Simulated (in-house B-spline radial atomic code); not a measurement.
# No³⁵⁺: binding energies from hole states

Aim: binding energies of the shells of No³⁵⁺, from runs with electrons taken out, set against the orbital energies of the parent.

The numbers are computed with in-house B-spline radial atomic code version 1 (Dirac-Hartree-Fock, average of configuration, Fermi nucleus, basis-set limit), except any that are marked as measured or tabulated.

## 1. Starting point

```
element       : nobelium (Z = 102)
charge        : +35
electrons     : 67
configuration : [Kr] 4d10 4f14 5s2 5p5
Hamiltonian   : Dirac-Coulomb
nucleus       : Fermi, rms radius 5.899 fm
```

The outer shells:

[Kr] 4d10 4f14 5s2 5p5
```
[Kr] core
4d [↑↓][↑↓][↑↓][↑↓][↑↓]
4f [↑↓][↑↓][↑↓][↑↓][↑↓][↑↓][↑↓]
5s [↑↓]
5p [↑↓][↑↓][↑ ]
```

The boxes draw the filling by Hund's rule, which heavy ions in jj coupling don't follow; these runs average over all states of the configuration.

The run's settings:

```ini
Z = 102
electrons = 67.0
configuration = [Kr] 4d10 4f14 5s2 5p5
hamiltonian = dirac
method = hf
spin_polarised = False
nucleus = fermi
rms_radius = 5.8989240695087215
mass_number = 259
atomic_mass = 259.100998364
speed_of_light = 137.035999084
```

The reference is known from an earlier run: -36174.481741 hartree in all. Up to eight levels, counted from the top:

```tsv
orbital	occupation	energy (eV)	<r> (bohr)
4p3/2	4	-2573.43	0.3015
4d3/2	4	-2247.89	0.2938
4d5/2	6	-2169.72	0.3042
4f5/2	6	-1746.66	0.2834
4f7/2	8	-1724.58	0.2883
5s1/2	2	-1496.55	0.5145
5p1/2	1.66667	-1400.03	0.5215
5p3/2	3.33333	-1259.98	0.5773
```

## 2. The 1s hole

Settings: those of step 1 with these lines changed.

```diff
@@ -1,4 +1,4 @@
 Z = 102
-electrons = 67.0
-configuration = [Kr] 4d10 4f14 5s2 5p5
+electrons = 66.0
+configuration = 1s1 2s2 2p6 3s2 3p6 3d10 4s2 4p6 4d10 4f14 5s2 5p5
 hamiltonian = dirac
```

From the run's result record (rounded, not every field):

```text
{
  "status": "converged",
  "iterations": 9,
  "energy [hartree]": {"total": -30609.3679587, "kinetic": 39158.1452885, "nuclear": -79064.9308166, "coulomb": 9728.20945872, "exact_exchange": -430.791889251},
  "breit [hartree]": {"gaunt": 33.01637, "retardation": -4.322267, "frequency_dependence": -0.9150335},
  "qed [hartree]": {"self_energy": 34.6339, "uehling": -9.965188, "wichmann_kroll": 0.5884951},
  "recoil [hartree]": 0.03806259,
  "total_with_corrections [hartree]": -30556.2936215,
  "orbitals [hartree, bohr; first row names the columns]": [
    ["name", "occ", "eps", "<r>"],
    ["1s1/2", 1.0, -5645.1252, 0.011601],
    ["2s1/2", 2.0, -1146.5941, 0.047408],
    ["2p1/2", 2.0, -1118.1343, 0.037572],
    ["2p3/2", 4.0, -870.63233, 0.049245],
    ["3s1/2", 2.0, -334.94803, 0.12384],
    ["3p1/2", 2.0, -320.10294, 0.11516],
    ["3p3/2", 4.0, -260.75167, 0.1358],
    ["3d3/2", 4.0, -235.78264, 0.11636],
    ["3d5/2", 6.0, -224.53464, 0.1223],
    ["4s1/2", 2.0, -122.35489, 0.26487],
    ["4p1/2", 2.0, -115.02811, 0.26085],
    ["4p3/2", 4.0, -98.225642, 0.29741],
    ["4d3/2", 4.0, -86.126752, 0.28924],
    ["4d5/2", 6.0, -83.096931, 0.2996],
    ["4f5/2", 6.0, -67.27301, 0.27855],
    ["4f7/2", 8.0, -66.411529, 0.28338],
    ["5s1/2", 2.0, -57.313305, 0.50674],
    ["5p1/2", 1.6667, -53.831191, 0.51206],
    ["5p3/2", 3.3333, -48.407754, 0.56733]
  ],
  "sum_r [bohr^k]": {"-1": 775.3664, "1": 15.49097, "2": 5.593472},
  "energy_minus_base [hartree]": 5565.11378,
  "energy_minus_base_with_corrections [hartree]": 5525.92387
}
```

Run time: 0.95 s. Hardware: 1 thread, shared host.

energy_minus_base is the energy less that of the reference run.

## 3. The 2s hole

Settings: those of step 2 with these lines changed.

```diff
@@ -2,3 +2,3 @@
 electrons = 66.0
-configuration = 1s1 2s2 2p6 3s2 3p6 3d10 4s2 4p6 4d10 4f14 5s2 5p5
+configuration = 1s2 2s1 2p6 3s2 3p6 3d10 4s2 4p6 4d10 4f14 5s2 5p5
 hamiltonian = dirac
```

Results of the run:

```text
{
  "status": "converged",
  "iterations": 9,
  "energy [hartree]": {"total": -35051.6736545, "kinetic": 45470.9557739, "nuclear": -89951.8260561, "coulomb": 9914.62600129, "exact_exchange": -485.429373606},
  "breit [hartree]": {"gaunt": 57.61931, "retardation": -5.979589, "frequency_dependence": -1.719673},
  "qed [hartree]": {"self_energy": 50.59112, "uehling": -14.97902, "wichmann_kroll": 0.889464},
  "recoil [hartree]": 0.03941084,
  "total_with_corrections [hartree]": -34965.2126286,
  "orbitals [hartree, bohr; first row names the columns]": [
    ["name", "occ", "eps", "<r>"],
    ["1s1/2", 2.0, -5590.4767, 0.011619],
    ["2s1/2", 1.0, -1140.0542, 0.047792],
    ["2p1/2", 2.0, -1104.6576, 0.037936],
    ["2p3/2", 4.0, -863.72442, 0.049535],
    ["3s1/2", 2.0, -333.18504, 0.12426],
    ["3p1/2", 2.0, -317.84731, 0.11583],
    ["3p3/2", 4.0, -259.65504, 0.13627],
    ["3d3/2", 4.0, -235.52943, 0.11659],
    ["3d5/2", 6.0, -224.40093, 0.12248],
    ["4s1/2", 2.0, -121.89909, 0.26569],
    ["4p1/2", 2.0, -114.44402, 0.262],
    ["4p3/2", 4.0, -97.943096, 0.29819],
    ["4d3/2", 4.0, -86.064796, 0.28956],
    ["4d5/2", 6.0, -83.068541, 0.29981],
    ["4f5/2", 6.0, -67.358817, 0.27831],
    ["4f7/2", 8.0, -66.494884, 0.28313],
    ["5s1/2", 2.0, -57.169125, 0.50799],
    ["5p1/2", 1.6667, -53.64923, 0.51381],
    ["5p3/2", 3.3333, -48.316127, 0.56845]
  ],
  "sum_r [bohr^k]": {"-1": 882.2083, "1": 15.47879, "2": 5.607508},
  "energy_minus_base [hartree]": 1122.80809,
  "energy_minus_base_with_corrections [hartree]": 1117.00487
}
```

It took 1 s on 1 thread, shared host.

Radial density 4πr²n(r) and radial functions P(r) = rR(r):

```tsv
r (bohr)	4πr²n	2s1/2	5p3/2
0.00115	44.81	1.6799	0.0070
0.00170	68.10	2.0304	0.0141
0.00252	98.17	2.3590	0.0280
0.00372	130.4	2.5647	0.0541
0.00551	155.9	2.4904	0.1020
0.00817	162.6	1.9079	0.1832
0.0121	150.8	0.6142	0.3048
0.0179	147.1	-1.3601	0.4485
0.0265	172.3	-3.4631	0.5338
0.0393	180.4	-4.5609	0.3925
0.0581	152.9	-3.7925	-0.1012
0.0861	187.8	-1.8577	-0.6673
0.127	178.8	-0.4642	-0.4669
0.189	131.9	-0.0429	0.6674
0.279	139.9	0.0011	0.8283
0.414	57.40	0.0003	-0.8631
0.613	19.48	-0.0008	-1.5992
0.907	1.662	-0.0002	-0.5843
1.34	0.007961	0.0000	-0.0447
1.99	4.953e-07	0.0000	-0.0004
```

On the record's full grid the radial density has clear maxima near r = 0.0082, 0.032, 0.10, 0.23 bohr.

X-ray form factor of the spherical density:

```tsv
sinθ/λ (1/Å)	f (electrons)
0	66.000
0.1	65.589
0.2	64.384
0.3	62.465
0.4	59.952
0.6	53.741
0.8	46.935
1	40.445
1.4	29.947
1.8	22.741
2.5	15.606
4	9.882
6	5.650
```

## 4. The 2p1/2 hole

In configurations, a minus sign after the shell means j = l − 1/2 and a plus sign j = l + 1/2; the count of electrons follows.

Settings: those of step 3 with these lines changed.

```diff
@@ -2,3 +2,3 @@
 electrons = 66.0
-configuration = 1s2 2s1 2p6 3s2 3p6 3d10 4s2 4p6 4d10 4f14 5s2 5p5
+configuration = 1s2 2s2 2p-1 2p+4 3s2 3p6 3d10 4s2 4p6 4d10 4f14 5s2 5p5
 hamiltonian = dirac
```

Results of the run:

```text
{
  "status": "converged",
  "iterations": 9,
  "energy [hartree]": {"total": -35087.3396508, "kinetic": 45525.0858652, "nuclear": -90008.2569361, "coulomb": 9882.51652849, "exact_exchange": -486.685108352},
  "breit [hartree]": {"gaunt": 55.1956, "retardation": -5.782548, "frequency_dependence": -1.700054},
  "qed [hartree]": {"self_energy": 53.51168, "uehling": -15.84364, "wichmann_kroll": 0.9335891},
  "recoil [hartree]": 0.04374368,
  "total_with_corrections [hartree]": -35000.9812844,
  "orbitals [hartree, bohr; first row names the columns]": [
    ["name", "occ", "eps", "<r>"],
    ["1s1/2", 2.0, -5597.3505, 0.01161],
    ["2s1/2", 2.0, -1140.0824, 0.047631],
    ["2p1/2", 1.0, -1109.3005, 0.038057],
    ["2p3/2", 4.0, -866.52641, 0.04945],
    ["3s1/2", 2.0, -333.79374, 0.12418],
    ["3p1/2", 2.0, -317.76875, 0.11571],
    ["3p3/2", 4.0, -260.01068, 0.13613],
    ["3d3/2", 4.0, -235.47664, 0.11659],
    ["3d5/2", 6.0, -224.56172, 0.12236],
    ["4s1/2", 2.0, -122.04843, 0.26544],
    ["4p1/2", 2.0, -114.43413, 0.26197],
    ["4p3/2", 4.0, -98.033903, 0.29795],
    ["4d3/2", 4.0, -86.051196, 0.28957],
    ["4d5/2", 6.0, -83.109445, 0.29964],
    ["4f5/2", 6.0, -67.33772, 0.27837],
    ["4f7/2", 8.0, -66.475993, 0.28318],
    ["5s1/2", 2.0, -57.215616, 0.5076],
    ["5p1/2", 1.6667, -53.647443, 0.51381],
    ["5p3/2", 3.3333, -48.34551, 0.5681]
  ],
  "sum_r [bohr^k]": {"-1": 882.7839, "1": 15.48279, "2": 5.604461},
  "energy_minus_base [hartree]": 1087.14209,
  "energy_minus_base_with_corrections [hartree]": 1081.23621
}
```

Wall time 0.93 s (1 thread, shared host).

## 5. The 2p3/2 hole

Settings: those of step 4 with these lines changed.

```diff
@@ -2,3 +2,3 @@
 electrons = 66.0
-configuration = 1s2 2s2 2p-1 2p+4 3s2 3p6 3d10 4s2 4p6 4d10 4f14 5s2 5p5
+configuration = 1s2 2s2 2p-2 2p+3 3s2 3p6 3d10 4s2 4p6 4d10 4f14 5s2 5p5
 hamiltonian = dirac
```

Results of the run:

```text
{
  "status": "converged",
  "iterations": 9,
  "energy [hartree]": {"total": -35325.6722121, "kinetic": 46508.7646071, "nuclear": -91266.7371448, "coulomb": 9924.2873517, "exact_exchange": -491.987026087},
  "breit [hartree]": {"gaunt": 57.66924, "retardation": -5.769221, "frequency_dependence": -1.315929},
  "qed [hartree]": {"self_energy": 53.6948, "uehling": -16.05826, "wichmann_kroll": 0.9488119},
  "recoil [hartree]": 0.04212291,
  "total_with_corrections [hartree]": -35236.4606466,
  "orbitals [hartree, bohr; first row names the columns]": [
    ["name", "occ", "eps", "<r>"],
    ["1s1/2", 2.0, -5588.5898, 0.011616],
    ["2s1/2", 2.0, -1137.7819, 0.047687],
    ["2p1/2", 2.0, -1105.148, 0.037955],
    ["2p3/2", 3.0, -864.74545, 0.04973],
    ["3s1/2", 2.0, -333.40844, 0.1243],
    ["3p1/2", 2.0, -317.80021, 0.11585],
    ["3p3/2", 4.0, -259.49299, 0.13619],
    ["3d3/2", 4.0, -235.56436, 0.11658],
    ["3d5/2", 6.0, -224.2589, 0.12255],
    ["4s1/2", 2.0, -121.95018, 0.26563],
    ["4p1/2", 2.0, -114.4323, 0.26202],
    ["4p3/2", 4.0, -97.904833, 0.29827],
    ["4d3/2", 4.0, -86.076643, 0.28953],
    ["4d5/2", 6.0, -83.038519, 0.29991],
    ["4f5/2", 6.0, -67.364476, 0.27829],
    ["4f7/2", 8.0, -66.498481, 0.28312],
    ["5s1/2", 2.0, -57.184604, 0.50787],
    ["5p1/2", 1.6667, -53.645356, 0.51385],
    ["5p3/2", 3.3333, -48.306353, 0.56858]
  ],
  "sum_r [bohr^k]": {"-1": 895.1255, "1": 15.4785, "2": 5.608318},
  "energy_minus_base [hartree]": 848.809529,
  "energy_minus_base_with_corrections [hartree]": 845.756848
}
```

Wall time 1 s (1 thread, shared host).

## 6. The 3s hole

Settings: those of step 5 with these lines changed.

```diff
@@ -2,3 +2,3 @@
 electrons = 66.0
-configuration = 1s2 2s2 2p-2 2p+3 3s2 3p6 3d10 4s2 4p6 4d10 4f14 5s2 5p5
+configuration = 1s2 2s2 2p6 3s1 3p6 3d10 4s2 4p6 4d10 4f14 5s2 5p5
 hamiltonian = dirac
```

Results of the run:

```text
{
  "status": "converged",
  "iterations": 9,
  "energy [hartree]": {"total": -35848.8047192, "kinetic": 46845.411992, "nuclear": -92237.7970135, "coulomb": 10046.4464018, "exact_exchange": -502.866099498},
  "breit [hartree]": {"gaunt": 60.50538, "retardation": -6.255253, "frequency_dependence": -1.674656},
  "qed [hartree]": {"self_energy": 53.20793, "uehling": -15.77872, "wichmann_kroll": 0.9338827},
  "recoil [hartree]": 0.04065392,
  "total_with_corrections [hartree]": -35757.8255066,
  "orbitals [hartree, bohr; first row names the columns]": [
    ["name", "occ", "eps", "<r>"],
    ["1s1/2", 2.0, -5577.0475, 0.011619],
    ["2s1/2", 2.0, -1131.3126, 0.047825],
    ["2p1/2", 2.0, -1096.4968, 0.038073],
    ["2p3/2", 4.0, -857.4749, 0.049706],
    ["3s1/2", 1.0, -332.01452, 0.12508],
    ["3p1/2", 2.0, -315.21079, 0.11642],
    ["3p3/2", 4.0, -257.6848, 0.13697],
    ["3d3/2", 4.0, -233.5899, 0.11738],
    ["3d5/2", 6.0, -222.73207, 0.12323],
    ["4s1/2", 2.0, -121.49874, 0.26621],
    ["4p1/2", 2.0, -114.00761, 0.26291],
    ["4p3/2", 4.0, -97.603493, 0.29912],
    ["4d3/2", 4.0, -85.747975, 0.29066],
    ["4d5/2", 6.0, -82.799236, 0.30083],
    ["4f5/2", 6.0, -67.380363, 0.27867],
    ["4f7/2", 8.0, -66.525934, 0.28343],
    ["5s1/2", 2.0, -57.050433, 0.50897],
    ["5p1/2", 1.6667, -53.516462, 0.51509],
    ["5p3/2", 3.3333, -48.205561, 0.56975]
  ],
  "sum_r [bohr^k]": {"-1": 904.6388, "1": 15.44589, "2": 5.62049},
  "energy_minus_base [hartree]": 325.677022,
  "energy_minus_base_with_corrections [hartree]": 324.391988
}
```

Wall time 0.97 s (1 thread, shared host).

## 7. The 3p1/2 hole

Settings: those of step 6 with these lines changed.

```diff
@@ -2,3 +2,3 @@
 electrons = 66.0
-configuration = 1s2 2s2 2p6 3s1 3p6 3d10 4s2 4p6 4d10 4f14 5s2 5p5
+configuration = 1s2 2s2 2p6 3s2 3p-1 3p+4 3d10 4s2 4p6 4d10 4f14 5s2 5p5
 hamiltonian = dirac
```

Results of the run:

```text
{
  "status": "converged",
  "iterations": 9,
  "energy [hartree]": {"total": -35865.1088866, "kinetic": 46869.574525, "nuclear": -92266.5458996, "coulomb": 10035.3612769, "exact_exchange": -503.498788867},
  "breit [hartree]": {"gaunt": 60.0191, "retardation": -6.220697, "frequency_dependence": -1.692017},
  "qed [hartree]": {"self_energy": 53.87311, "uehling": -15.9801, "wichmann_kroll": 0.9439059},
  "recoil [hartree]": 0.04169579,
  "total_with_corrections [hartree]": -35774.1238908,
  "orbitals [hartree, bohr; first row names the columns]": [
    ["name", "occ", "eps", "<r>"],
    ["1s1/2", 2.0, -5578.4134, 0.011618],
    ["2s1/2", 2.0, -1132.2083, 0.04778],
    ["2p1/2", 2.0, -1096.6951, 0.038103],
    ["2p3/2", 4.0, -858.09694, 0.049695],
    ["3s1/2", 2.0, -331.44776, 0.12475],
    ["3p1/2", 1.0, -316.19416, 0.11677],
    ["3p3/2", 4.0, -258.25172, 0.13685],
    ["3d3/2", 4.0, -233.38817, 0.11733],
    ["3d5/2", 6.0, -223.04146, 0.12315],
    ["4s1/2", 2.0, -121.63181, 0.26624],
    ["4p1/2", 2.0, -113.91337, 0.26274],
    ["4p3/2", 4.0, -97.661778, 0.299],
    ["4d3/2", 4.0, -85.759245, 0.29059],
    ["4d5/2", 6.0, -82.832987, 0.3007],
    ["4f5/2", 6.0, -67.349599, 0.27878],
    ["4f7/2", 8.0, -66.548136, 0.28326],
    ["5s1/2", 2.0, -57.085845, 0.50873],
    ["5p1/2", 1.6667, -53.494871, 0.5152],
    ["5p3/2", 3.3333, -48.222628, 0.56956]
  ],
  "sum_r [bohr^k]": {"-1": 904.926, "1": 15.44963, "2": 5.619443},
  "energy_minus_base [hartree]": 309.372854,
  "energy_minus_base_with_corrections [hartree]": 308.093604
}
```

Run time: 0.92 s. Hardware: 1 thread, shared host.

## 8. Results

| hole | ΔSCF (eV) | with Breit, QED, recoil (eV) | −ε of the parent (eV) | −ε less ΔSCF (eV) |
| --- | --- | --- | --- | --- |
| 1s | 151434.5 | 150368.0 | 151532.0 | 97.52 |
| 2s | 30553.2 | 30395.3 | 30604.5 | 51.37 |
| 2p1/2 | 29582.6 | 29421.9 | 29640.7 | 58.01 |
| 2p3/2 | 23097.3 | 23014.2 | 23146.8 | 49.54 |
| 3s | 8862.12 | 8827.16 | 8885.63 | 23.50 |
| 3p1/2 | 8418.46 | 8383.65 | 8443.77 | 25.30 |

**Reading.** Relaxation of the remaining electrons brings each binding energy under −ε, by 97.5 eV for 1s and 25.30 eV for 3p1/2. The spin-orbit splitting of the 2p hole is 6407.72 eV with those corrections. Two partly filled shells share a symmetry and can mix in the average, which may lower the energy, in these hole states: 2p1/2; 2p3/2; 3p1/2. Values are for the free ion, measured from the vacuum level.
